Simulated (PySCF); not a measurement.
# NaSn (quartet): changing the method, part 3 of 4

PySCF 2.14.0; each run moves one setting of the base script, with the edits that it forces. Earlier steps stand in the parts before.

### 6 RHF

Variant 4 changes SCF type: ROHF → RHF.

File input.py:

```python
from pyscf import gto, scf, mcscf, mrpt

mol = gto.M(
    atom='Na 0 0 0; Sn 0 0 2.925',
    basis='def2-svp',
    ecp={'Sn': 'def2-svp'},
    charge=0,
    spin=3,
    verbose=4,
)
mf = scf.RHF(mol)
mf.kernel()
mc = mcscf.CASSCF(mf, 4, 3)
mc.kernel()
mc.analyze()
mrpt.NEVPT(mc).kernel()
mf.dip_moment()
print('orbital energies (hartree):', mf.mo_energy[..., max(0, mol.nelec[1]-3):mol.nelec[0]+3].round(4))
```

On the command line:

```
> OMP_NUM_THREADS=1 python input.py
```

The program printed:

```text
[... 36 set-up lines left out, the same as in an earlier log ...]
init E= -351.862695262472
  HOMO = -0.667794340721225  LUMO = -0.283771501467967  gap/eV = 10.44979
cycle= 1 E= -374.609647495274  delta_E= -22.7  |g|= 1.32  |ddm|=  4.4

WARN: HOMO 0.130777552994802 >= LUMO 0.0494584927114712

cycle= 2 E= -374.833492294593  delta_E= -0.224  |g|= 0.739  |ddm|= 4.16
  HOMO = -0.0595463370968332  LUMO = -0.00398335688014129  gap/eV = 1.51195
cycle= 3 E= -375.143011799079  delta_E= -0.31  |g|= 0.105  |ddm|= 3.02
  HOMO = -0.0448869000506376  LUMO = -0.0108079869374921  gap/eV = 0.92733
cycle= 4 E= -375.15474209636  delta_E= -0.0117  |g|= 0.0376  |ddm|= 0.386
  HOMO = -0.0595983724137665  LUMO = 0.0026270372442454  gap/eV = 1.69324
cycle= 5 E= -375.15609162274  delta_E= -0.00135  |g|= 0.00909  |ddm|= 0.0862
  HOMO = -0.0609911626772161  LUMO = 0.0016126937074219  gap/eV = 1.70354
cycle= 6 E= -375.156194583951  delta_E= -0.000103  |g|= 0.00219  |ddm|= 0.0275
  HOMO = -0.060303838058206  LUMO = 0.00135834563247528  gap/eV = 1.67791
cycle= 7 E= -375.156201244956  delta_E= -6.66e-06  |g|= 0.000485  |ddm|= 0.00833
  HOMO = -0.0603146444709705  LUMO = 0.00140917109622762  gap/eV = 1.67959
cycle= 8 E= -375.156202080842  delta_E= -8.36e-07  |g|= 0.000257  |ddm|= 0.00175
  HOMO = -0.0602448955502351  LUMO = 0.00134996632530715  gap/eV = 1.67608
cycle= 9 E= -375.156202461965  delta_E= -3.81e-07  |g|= 0.000107  |ddm|= 0.00185
  HOMO = -0.0602505401885024  LUMO = 0.00134063070688484  gap/eV = 1.67598
cycle= 10 E= -375.156202539006  delta_E= -7.7e-08  |g|= 3.93e-05  |ddm|= 0.000803
  HOMO = -0.0602339688243813  LUMO = 0.00133128127291116  gap/eV = 1.67528
cycle= 11 E= -375.156202544755  delta_E= -5.75e-09  |g|= 7.96e-06  |ddm|= 0.000327
  HOMO = -0.0602334980426457  LUMO = 0.00133195477059189  gap/eV = 1.67528
cycle= 12 E= -375.156202544973  delta_E= -2.18e-10  |g|= 1.97e-06  |ddm|= 4.39e-05
  HOMO = -0.0602348031570689  LUMO = 0.00133299381560903  gap/eV = 1.67535
Extra cycle  E= -375.15620254498  delta_E= -7.22e-12  |g|= 1.01e-06  |ddm|= 1.09e-05
converged SCF energy = -375.15620254498

******** <class 'pyscf.mcscf.mc1step.CASSCF'> ********
CAS (3e+0e, 4o), ncore = 15, nvir = 22
max_cycle_macro = 50
max_cycle_micro = 4
conv_tol = 1e-07
conv_tol_grad = None
orbital rotation max_stepsize = 0.02
orbital rotation threshold for CI restart = 0.01
augmented hessian ah_max_cycle = 30
augmented hessian ah_conv_tol = 1e-12
augmented hessian ah_linear dependence = 1e-14
augmented hessian ah_level shift = 1e-08
augmented hessian ah_start_tol = 2.5
augmented hessian ah_start_cycle = 3
augmented hessian ah_grad_trust_region = 3
kf_trust_region = 3
kf_interval = 4
ci_response_space = 4
ci_grad_trust_region = 3
with_dep4 0
natorb = False
canonicalization = True
sorting_mo_energy = False
ao2mo_level = 2
internal_rotation = False
******** <class 'pyscf.fci.direct_spin1.FCISolver'> ********
max. cycles = 50
conv_tol = 1e-08
davidson only = False
linear dependence = 1e-12
level shift = 0.001
max iter space = 12
nroots = 1
pspace_size = 400
spin = None
CASCI E = -375.156202544981  S^2 = 3.7500000
Set conv_tol_grad to 0.000316228
macro iter   1 (  1 JK    1 micro), CASSCF E = -375.156202544981  dE =  0.00000000e+00  S^2 = 3.7500000
               |grad[o]|=9.27e-07  |grad[c]|=1.8e-14  |ddm|=    0  |maxRot[o]|=    0
1-step CASSCF converged in   1 macro (  1 JK   1 micro) steps
CASSCF canonicalization
Density matrix diagonal elements [1.00000000e+00 1.00000000e+00 1.00000000e+00 5.36197589e-12]
CASSCF energy = -375.156202544981
CASCI E = -375.156202544981  E(CI) = -1.36672756651245  S^2 = 3.7500000
Natural occ [ 1.00000000e+00  1.00000000e+00  1.00000000e+00 -4.27712075e-17]
Natural orbital (expansion on meta-Lowdin AOs) in CAS space
               #1        #2        #3        #4
0 Na 1s         -0.00000  -0.00088   0.00000   0.00072
0 Na 2s          0.00000  -0.00537   0.00000   0.00646
0 Na 3s          0.00000  -0.58443   0.00000   0.69991
0 Na 4s         -0.00000   0.13290  -0.00000   0.32833
0 Na 2px         0.00002   0.00000   0.00066  -0.00000
0 Na 2py        -0.00066  -0.00000   0.00002  -0.00000
0 Na 2pz         0.00000   0.00115  -0.00000   0.00255
0 Na 3px         0.00684  -0.00000   0.29328   0.00000
0 Na 3py        -0.29328  -0.00000   0.00684  -0.00000
0 Na 3pz         0.00000  -0.29224   0.00000  -0.46994
0 Na 3dxy        0.00000   0.00000  -0.00000   0.00000
0 Na 3dyz       -0.18258  -0.00000   0.00426  -0.00000
0 Na 3dz^2       0.00000  -0.14703   0.00000   0.02358
0 Na 3dxz        0.00426   0.00000   0.18258  -0.00000
0 Na 3dx2-y2     0.00000  -0.00000   0.00000  -0.00000
1 Sn 4s         -0.00000   0.00405  -0.00000   0.00048
1 Sn 5s          0.00000  -0.21884   0.00000   0.13285
1 Sn 6s          0.00000  -0.08270  -0.00000   0.04641
1 Sn 7s         -0.00000   0.07571  -0.00000  -0.05057
1 Sn 4px        -0.00000   0.03346  -0.00000  -0.02783
1 Sn 4py        -0.00219  -0.00000  -0.09405  -0.00000
1 Sn 4pz        -0.09405  -0.00000   0.00219  -0.00000
1 Sn 5px        -0.00000   0.17945  -0.00000   0.06916
1 Sn 5py         0.00091   0.00000   0.03917   0.00000
1 Sn 5pz         0.03917   0.00000  -0.00091   0.00000
1 Sn 6px         0.00000  -0.15053   0.00000  -0.03965
1 Sn 6py         0.02174   0.00000   0.93175  -0.00000
1 Sn 6pz         0.93175   0.00000  -0.02174  -0.00000
1 Sn 7px        -0.00000   0.64533  -0.00000   0.38880
1 Sn 7py         0.00072   0.00000   0.03075  -0.00000
1 Sn 7pz        -0.03075  -0.00000   0.00072   0.00000
1 Sn 4dxy       -0.02198  -0.00000   0.00051  -0.00000
1 Sn 4dyz       -0.00000   0.02849   0.00000   0.00002
1 Sn 4dz^2      -0.00051   0.00000  -0.02198   0.00000
1 Sn 4dxz        0.00000   0.00000   0.00000   0.00000
1 Sn 4dx2-y2     0.00000   0.00000  -0.00000   0.00000
1 Sn 5dxy       -0.01195  -0.00000   0.00028  -0.00000
1 Sn 5dyz        0.00000   0.00221  -0.00000  -0.01523
1 Sn 5dz^2      -0.00028   0.00000  -0.01195  -0.00000
1 Sn 5dxz       -0.00000  -0.00000  -0.00000  -0.00000
1 Sn 5dx2-y2    -0.00000   0.00000  -0.00000   0.00000
<mo_coeff-mcscf|mo_coeff-hf>  1      1        1.00000000
<mo_coeff-mcscf|mo_coeff-hf>  2      2        1.00000000
<mo_coeff-mcscf|mo_coeff-hf>  3      3        1.00000000
<mo_coeff-mcscf|mo_coeff-hf>  4      4        1.00000000
<mo_coeff-mcscf|mo_coeff-hf>  5      5        1.00000000
<mo_coeff-mcscf|mo_coeff-hf>  6      6        1.00000000
<mo_coeff-mcscf|mo_coeff-hf>  7      7        1.00000000
<mo_coeff-mcscf|mo_coeff-hf>  8      8        1.00000000
<mo_coeff-mcscf|mo_coeff-hf>  9      9        1.00000000
<mo_coeff-mcscf|mo_coeff-hf>  10     10       1.00000000
<mo_coeff-mcscf|mo_coeff-hf>  11     11       1.00000000
<mo_coeff-mcscf|mo_coeff-hf>  12     12       1.00000000
<mo_coeff-mcscf|mo_coeff-hf>  13     13       0.99998549
<mo_coeff-mcscf|mo_coeff-hf>  14     14       0.99998549
<mo_coeff-mcscf|mo_coeff-hf>  15     15       1.00000000
<mo_coeff-mcscf|mo_coeff-hf>  16     16       1.00000000
<mo_coeff-mcscf|mo_coeff-hf>  17     17       1.00000000
<mo_coeff-mcscf|mo_coeff-hf>  18     18       1.00000000
<mo_coeff-mcscf|mo_coeff-hf>  19     19       1.00000000
<mo_coeff-mcscf|mo_coeff-hf>  20     20       1.00000000
<mo_coeff-mcscf|mo_coeff-hf>  21     21       1.00000000
<mo_coeff-mcscf|mo_coeff-hf>  22     22       1.00000000
<mo_coeff-mcscf|mo_coeff-hf>  23     23       1.00000000
<mo_coeff-mcscf|mo_coeff-hf>  24     24       0.99893663
<mo_coeff-mcscf|mo_coeff-hf>  25     25       0.99893663
<mo_coeff-mcscf|mo_coeff-hf>  26     26       1.00000000
<mo_coeff-mcscf|mo_coeff-hf>  27     27       1.00000000
<mo_coeff-mcscf|mo_coeff-hf>  28     28       1.00000000
<mo_coeff-mcscf|mo_coeff-hf>  29     29       1.00000000
<mo_coeff-mcscf|mo_coeff-hf>  30     30       1.00000000
<mo_coeff-mcscf|mo_coeff-hf>  31     31       1.00000000
<mo_coeff-mcscf|mo_coeff-hf>  32     32       1.00000000
<mo_coeff-mcscf|mo_coeff-hf>  33     33       0.99990610
<mo_coeff-mcscf|mo_coeff-hf>  34     34       0.99990610
<mo_coeff-mcscf|mo_coeff-hf>  35     35       1.00000000
<mo_coeff-mcscf|mo_coeff-hf>  36     36       1.00000000
<mo_coeff-mcscf|mo_coeff-hf>  37     37       1.00000000
<mo_coeff-mcscf|mo_coeff-hf>  38     38       1.00000000
<mo_coeff-mcscf|mo_coeff-hf>  39     39       1.00000000
<mo_coeff-mcscf|mo_coeff-hf>  40     40       1.00000000
<mo_coeff-mcscf|mo_coeff-hf>  41     41       1.00000000
** Largest CI components **
  [alpha occ-orbitals] [beta occ-orbitals]            CI coefficient
  [0 1 2]              []                              0.999999999997
 ** Mulliken pop on meta-lowdin orthogonal AOs  **
 ** Mulliken pop  **
pop of  0 Na 1s           2.00000
pop of  0 Na 2s           1.99951
pop of  0 Na 3s           0.47799
pop of  0 Na 4s           0.02324
pop of  0 Na 2px          1.99998
pop of  0 Na 2py          1.99998
pop of  0 Na 2pz          1.99983
pop of  0 Na 3px          0.09077
pop of  0 Na 3py          0.09077
pop of  0 Na 3pz          0.09503
pop of  0 Na 3dxy         0.00000
pop of  0 Na 3dyz         0.04765
pop of  0 Na 3dz^2        0.04245
pop of  0 Na 3dxz         0.04765
pop of  0 Na 3dx2-y2      0.00085
pop of  1 Sn 4s           1.79181
pop of  1 Sn 5s           1.88199
pop of  1 Sn 6s           0.08184
pop of  1 Sn 7s           0.15430
pop of  1 Sn 4px          0.02611
pop of  1 Sn 4py          0.40139
pop of  1 Sn 4pz          0.40139
pop of  1 Sn 5px          1.80123
pop of  1 Sn 5py          1.60872
pop of  1 Sn 5pz          1.60872
pop of  1 Sn 6px          0.15719
pop of  1 Sn 6py          0.86911
pop of  1 Sn 6pz          0.86911
pop of  1 Sn 7px          0.48939
pop of  1 Sn 7py          0.00129
pop of  1 Sn 7pz          0.00129
pop of  1 Sn 4dxy         1.75817
pop of  1 Sn 4dyz         1.75871
pop of  1 Sn 4dz^2        1.75817
pop of  1 Sn 4dxz         1.75937
pop of  1 Sn 4dx2-y2      1.99893
pop of  1 Sn 5dxy         0.22291
pop of  1 Sn 5dyz         0.21939
pop of  1 Sn 5dz^2        0.22291
pop of  1 Sn 5dxz         0.23979
pop of  1 Sn 5dx2-y2      0.00107
 ** Mulliken atomic charges  **
charge of    0Na =      0.08431
charge of    1Sn =     -0.08431
Mulliken spin population analysis on meta-Lowdin AOs:
 ** Mulliken pop on meta-lowdin orthogonal AOs  **
 ** Mulliken pop  **
pop of  0 Na 1s           0.00000
pop of  0 Na 2s           0.00003
pop of  0 Na 3s           0.34156
pop of  0 Na 4s           0.01766
pop of  0 Na 2px          0.00000
pop of  0 Na 2py          0.00000
pop of  0 Na 2pz          0.00000
pop of  0 Na 3px          0.08606
pop of  0 Na 3py          0.08606
pop of  0 Na 3pz          0.08540
pop of  0 Na 3dxy         0.00000
pop of  0 Na 3dyz         0.03335
pop of  0 Na 3dz^2        0.02162
pop of  0 Na 3dxz         0.03335
pop of  0 Na 3dx2-y2      0.00000
pop of  1 Sn 4s           0.00002
pop of  1 Sn 5s           0.04789
pop of  1 Sn 6s           0.00684
pop of  1 Sn 7s           0.00573
pop of  1 Sn 4px          0.00112
pop of  1 Sn 4py          0.00885
pop of  1 Sn 4pz          0.00885
pop of  1 Sn 5px          0.03220
pop of  1 Sn 5py          0.00153
pop of  1 Sn 5pz          0.00153
pop of  1 Sn 6px          0.02266
pop of  1 Sn 6py          0.86863
pop of  1 Sn 6pz          0.86863
pop of  1 Sn 7px          0.41645
pop of  1 Sn 7py          0.00095
pop of  1 Sn 7pz          0.00095
pop of  1 Sn 4dxy         0.00048
pop of  1 Sn 4dyz         0.00081
pop of  1 Sn 4dz^2        0.00048
pop of  1 Sn 4dxz        -0.00000
pop of  1 Sn 4dx2-y2      0.00000
pop of  1 Sn 5dxy         0.00014
pop of  1 Sn 5dyz         0.00000
pop of  1 Sn 5dz^2        0.00014
pop of  1 Sn 5dxz         0.00000
pop of  1 Sn 5dx2-y2      0.00000
 ** Mulliken atomic charges  **
charge of    0Na =     10.29490
charge of    1Sn =     19.70510
spop of 0 Na 1s         0.00000
spop of 0 Na 2s         0.00003
spop of 0 Na 3s         0.34156
spop of 0 Na 4s         0.01766
spop of 0 Na 2px        0.00000
spop of 0 Na 2py        0.00000
spop of 0 Na 2pz        0.00000
spop of 0 Na 3px        0.08606
spop of 0 Na 3py        0.08606
spop of 0 Na 3pz        0.08540
spop of 0 Na 3dxy       0.00000
spop of 0 Na 3dyz       0.03335
spop of 0 Na 3dz^2      0.02162
spop of 0 Na 3dxz       0.03335
spop of 0 Na 3dx2-y2    0.00000
spop of 1 Sn 4s         0.00002
spop of 1 Sn 5s         0.04789
spop of 1 Sn 6s         0.00684
spop of 1 Sn 7s         0.00573
spop of 1 Sn 4px        0.00112
spop of 1 Sn 4py        0.00885
spop of 1 Sn 4pz        0.00885
spop of 1 Sn 5px        0.03220
spop of 1 Sn 5py        0.00153
spop of 1 Sn 5pz        0.00153
spop of 1 Sn 6px        0.02266
spop of 1 Sn 6py        0.86863
spop of 1 Sn 6pz        0.86863
spop of 1 Sn 7px        0.41645
spop of 1 Sn 7py        0.00095
spop of 1 Sn 7pz        0.00095
spop of 1 Sn 4dxy       0.00048
spop of 1 Sn 4dyz       0.00081
spop of 1 Sn 4dz^2      0.00048
spop of 1 Sn 4dxz      -0.00000
spop of 1 Sn 4dx2-y2    0.00000
spop of 1 Sn 5dxy       0.00014
spop of 1 Sn 5dyz       0.00000
spop of 1 Sn 5dz^2      0.00014
spop of 1 Sn 5dxz       0.00000
spop of 1 Sn 5dx2-y2    0.00000
Mulliken atomic spins:
spin of  0Na =      0.70510
spin of  1Sn =      2.29490

******** <class 'pyscf.mrpt.nevpt2.NEVPT'> ********
NEVPT2 (3e+0e, 4o), ncore = 15, nvir = 22
root = 0

WARN: Active orbitals [3] (occs = [-4.27712075e-17]) are canonicalized with external orbitals

Natural occ [ 1.00000000e+00  1.00000000e+00  1.00000000e+00 -4.27712075e-17]
Natural orbital (expansion on meta-Lowdin AOs) in CAS space
               #1        #2        #3        #4
0 Na 1s         -0.00000  -0.00088   0.00000   0.00072
0 Na 2s          0.00000  -0.00537   0.00000   0.00646
0 Na 3s          0.00000  -0.58443   0.00000   0.69991
0 Na 4s         -0.00000   0.13290  -0.00000   0.32833
0 Na 2px         0.00002   0.00000   0.00066  -0.00000
0 Na 2py        -0.00066  -0.00000   0.00002  -0.00000
0 Na 2pz         0.00000   0.00115  -0.00000   0.00255
0 Na 3px         0.00684  -0.00000   0.29328  -0.00000
0 Na 3py        -0.29328  -0.00000   0.00684  -0.00000
0 Na 3pz         0.00000  -0.29224   0.00000  -0.46994
0 Na 3dxy        0.00000   0.00000  -0.00000   0.00000
0 Na 3dyz       -0.18258  -0.00000   0.00426   0.00000
0 Na 3dz^2       0.00000  -0.14703   0.00000   0.02358
0 Na 3dxz        0.00426   0.00000   0.18258   0.00000
0 Na 3dx2-y2     0.00000  -0.00000   0.00000  -0.00000
1 Sn 4s         -0.00000   0.00405  -0.00000   0.00048
1 Sn 5s          0.00000  -0.21884   0.00000   0.13285
1 Sn 6s          0.00000  -0.08270  -0.00000   0.04641
1 Sn 7s         -0.00000   0.07571  -0.00000  -0.05057
1 Sn 4px        -0.00000   0.03346  -0.00000  -0.02783
1 Sn 4py        -0.00219  -0.00000  -0.09405   0.00000
1 Sn 4pz        -0.09405  -0.00000   0.00219  -0.00000
1 Sn 5px        -0.00000   0.17945  -0.00000   0.06916
1 Sn 5py         0.00091   0.00000   0.03917  -0.00000
1 Sn 5pz         0.03917   0.00000  -0.00091   0.00000
1 Sn 6px         0.00000  -0.15053   0.00000  -0.03965
1 Sn 6py         0.02174   0.00000   0.93175   0.00000
1 Sn 6pz         0.93175   0.00000  -0.02174   0.00000
1 Sn 7px        -0.00000   0.64533  -0.00000   0.38880
1 Sn 7py         0.00072   0.00000   0.03075   0.00000
1 Sn 7pz        -0.03075  -0.00000   0.00072  -0.00000
1 Sn 4dxy       -0.02198  -0.00000   0.00051  -0.00000
1 Sn 4dyz       -0.00000   0.02849   0.00000   0.00002
1 Sn 4dz^2      -0.00051   0.00000  -0.02198   0.00000
1 Sn 4dxz        0.00000   0.00000   0.00000   0.00000
1 Sn 4dx2-y2     0.00000   0.00000  -0.00000   0.00000
1 Sn 5dxy       -0.01195  -0.00000   0.00028  -0.00000
1 Sn 5dyz        0.00000   0.00221  -0.00000  -0.01523
1 Sn 5dz^2      -0.00028   0.00000  -0.01195  -0.00000
1 Sn 5dxz       -0.00000  -0.00000  -0.00000  -0.00000
1 Sn 5dx2-y2    -0.00000   0.00000  -0.00000   0.00000
<CAS-nat-orb|mo-hf>  16     17       0.70710678
<CAS-nat-orb|mo-hf>  16     18      -0.70710678
<CAS-nat-orb|mo-hf>  17     16       1.00000000
<CAS-nat-orb|mo-hf>  18     17       0.70710678
<CAS-nat-orb|mo-hf>  18     18       0.70710678
<CAS-nat-orb|mo-hf>  19     19       1.00000000
Sr    (-1)',   E = -0.00050096444582
Si    (+1)',   E = -0.00018246067862
Sijrs (0)  ,   E = -0.03525566712990
Sijr  (+1) ,   E = -0.00713184204481
Srsi  (-1) ,   E = -0.01568527038063
Srs   (-2) ,   E = -0.00740646494829
Sij   (+2) ,   E = -0.00040328704526
Sir   (0)' ,   E = -0.02506768006119
Nevpt2 Energy = -0.091633636734523
Dipole moment(X, Y, Z, Debye): -0.00000, -0.00000, -8.36461
orbital energies (hartree): [-1.235  -1.235  -0.46   -0.0886 -0.0602 -0.0602  0.0013  0.0788  0.0788]
```

Wall time 1.5 s (1 thread of Arm Neoverse V1, shared host).

This run: E(SCF) = -375.156203 Eh (no change), 12 cycles, E(CAS) − E(SCF) = 0.00000 Eh, NEVPT2 = -0.09163 Eh, μ = 8.36 D (of the SCF density).

For an open shell PySCF turns the restricted class into the restricted open-shell one, so both scripts run the same method.

Natural occupations of the active orbitals: 1.00, 1.00, 1.00, 0.00. All lie within 0.1 of a whole number.

### 7 Wb97 (ROKS)

Variant 5 changes functional: none (Hartree–Fock) → wb97; SCF type: ROHF → ROKS; step after the SCF: nevpt2 → analyze.

File input.py:

```python
from pyscf import gto, dft

mol = gto.M(
    atom='Na 0 0 0; Sn 0 0 2.925',
    basis='def2-svp',
    ecp={'Sn': 'def2-svp'},
    charge=0,
    spin=3,
    verbose=4,
)
mf = dft.ROKS(mol, xc='wb97')
mf.kernel()
mf.mulliken_pop()
mf.dip_moment()
print('orbital energies (hartree):', mf.mo_energy[..., max(0, mol.nelec[1]-3):mol.nelec[0]+3].round(4))
```

On the command line:

```
> OMP_NUM_THREADS=1 python input.py
```

The program printed:

```text
[... 37 set-up lines left out, the same as in an earlier log ...]
XC functionals = wb97
    J.-D. Chai and M. Head-Gordon.,  J. Chem. Phys. 128, 084106 (2008)
[... 11 set-up lines left out, the same as in an earlier log ...]
init E= -353.751084488902
  HOMO = -0.723506587869313  LUMO = -0.320948838812619  gap/eV = 10.95415
cycle= 1 E= -375.811242800136  delta_E= -22.1  |g|=  1.7  |ddm|= 4.68

WARN: HOMO 0.0717754605637839 >= LUMO 0.060497994288484

cycle= 2 E= -375.865733949301  delta_E= -0.0545  |g|= 1.28  |ddm|= 4.94
  HOMO = -0.101989634933709  LUMO = 0.0613443076380207  gap/eV = 4.44454
cycle= 3 E= -376.460273801258  delta_E= -0.595  |g|= 0.196  |ddm|= 3.77
  HOMO = -0.0556766558700487  LUMO = 0.0105891235087867  gap/eV = 1.80318
cycle= 4 E= -376.498780417607  delta_E= -0.0385  |g|= 0.0582  |ddm|= 0.59
  HOMO = -0.0781863790823089  LUMO = 0.02431748752673  gap/eV = 2.78927
cycle= 5 E= -376.500913085297  delta_E= -0.00213  |g|= 0.0169  |ddm|= 0.119
  HOMO = -0.0913528083751683  LUMO = 0.0303054286527171  gap/eV = 3.31049
cycle= 6 E= -376.501100722356  delta_E= -0.000188  |g|= 0.00471  |ddm|= 0.0364
  HOMO = -0.0924511428198132  LUMO = 0.0315619681216646  gap/eV = 3.37457
cycle= 7 E= -376.501123748024  delta_E= -2.3e-05  |g|= 0.00154  |ddm|= 0.0141
  HOMO = -0.092121289856337  LUMO = 0.0310656935903495  gap/eV = 3.35209
cycle= 8 E= -376.501126202054  delta_E= -2.45e-06  |g|= 0.00011  |ddm|= 0.0049
  HOMO = -0.0920632346506576  LUMO = 0.030889388611655  gap/eV = 3.34571
cycle= 9 E= -376.5011262192  delta_E= -1.71e-08  |g|= 3.22e-05  |ddm|= 0.00059
  HOMO = -0.0920869836278391  LUMO = 0.0309373324625284  gap/eV = 3.34766
cycle= 10 E= -376.501126220506  delta_E= -1.31e-09  |g|= 6.63e-06  |ddm|= 0.000124
  HOMO = -0.0920884805265202  LUMO = 0.0309385173465841  gap/eV = 3.34774
cycle= 11 E= -376.501126220622  delta_E= -1.17e-10  |g|= 9.92e-07  |ddm|= 2.89e-05
  HOMO = -0.092088136715772  LUMO = 0.030937722785815  gap/eV = 3.34770
Extra cycle  E= -376.501126220626  delta_E= -3.41e-12  |g|= 4.81e-07  |ddm|= 4.15e-06
converged SCF energy = -376.501126220626
 ** Mulliken pop  **
pop of  0 Na 1s           1.99958
pop of  0 Na 2s           1.98555
pop of  0 Na 3s           0.28882
pop of  0 Na 4s           0.00124
pop of  0 Na 2px          1.99554
pop of  0 Na 2py          1.99554
pop of  0 Na 2pz          1.99411
pop of  0 Na 3px          0.06622
pop of  0 Na 3py          0.06622
pop of  0 Na 3pz          0.05760
pop of  0 Na 3dxy         0.00001
pop of  0 Na 3dyz         0.01515
pop of  0 Na 3dz^2        0.01416
pop of  0 Na 3dxz         0.01515
pop of  0 Na 3dx2-y2      0.00001
pop of  1 Sn 4s           1.60242
pop of  1 Sn 5s           0.42866
pop of  1 Sn 6s           1.14712
pop of  1 Sn 7s           0.75388
pop of  1 Sn 4px          1.08361
pop of  1 Sn 4py          1.08361
pop of  1 Sn 4pz          1.08648
pop of  1 Sn 5px          0.91758
pop of  1 Sn 5py          0.91758
pop of  1 Sn 5pz          0.91332
pop of  1 Sn 6px          0.42628
pop of  1 Sn 6py          0.42628
pop of  1 Sn 6pz          0.35520
pop of  1 Sn 7px          0.49363
pop of  1 Sn 7py          0.49363
pop of  1 Sn 7pz          0.36628
pop of  1 Sn 4dxy         1.94127
pop of  1 Sn 4dyz         1.94007
pop of  1 Sn 4dz^2        1.93892
pop of  1 Sn 4dxz         1.94007
pop of  1 Sn 4dx2-y2      1.94128
pop of  1 Sn 5dxy         0.05872
pop of  1 Sn 5dyz         0.06191
pop of  1 Sn 5dz^2        0.06667
pop of  1 Sn 5dxz         0.06191
pop of  1 Sn 5dx2-y2      0.05872
 ** Mulliken atomic charges  **
charge of    0Na =      0.50509
charge of    1Sn =     -0.50509
Dipole moment(X, Y, Z, Debye): -0.00000,  0.00000, -8.23401
orbital energies (hartree): [-1.0555 -1.0555 -0.4767 -0.1175 -0.0921 -0.0921  0.0309  0.1115  0.1115]
```

Run time: 4.5 s. Hardware: 1 thread of Arm Neoverse V1, shared host.

This run: E(SCF) = -376.501126 Eh, 11 cycles, μ = 8.23 D.

(Continued in part 4 of 4.)
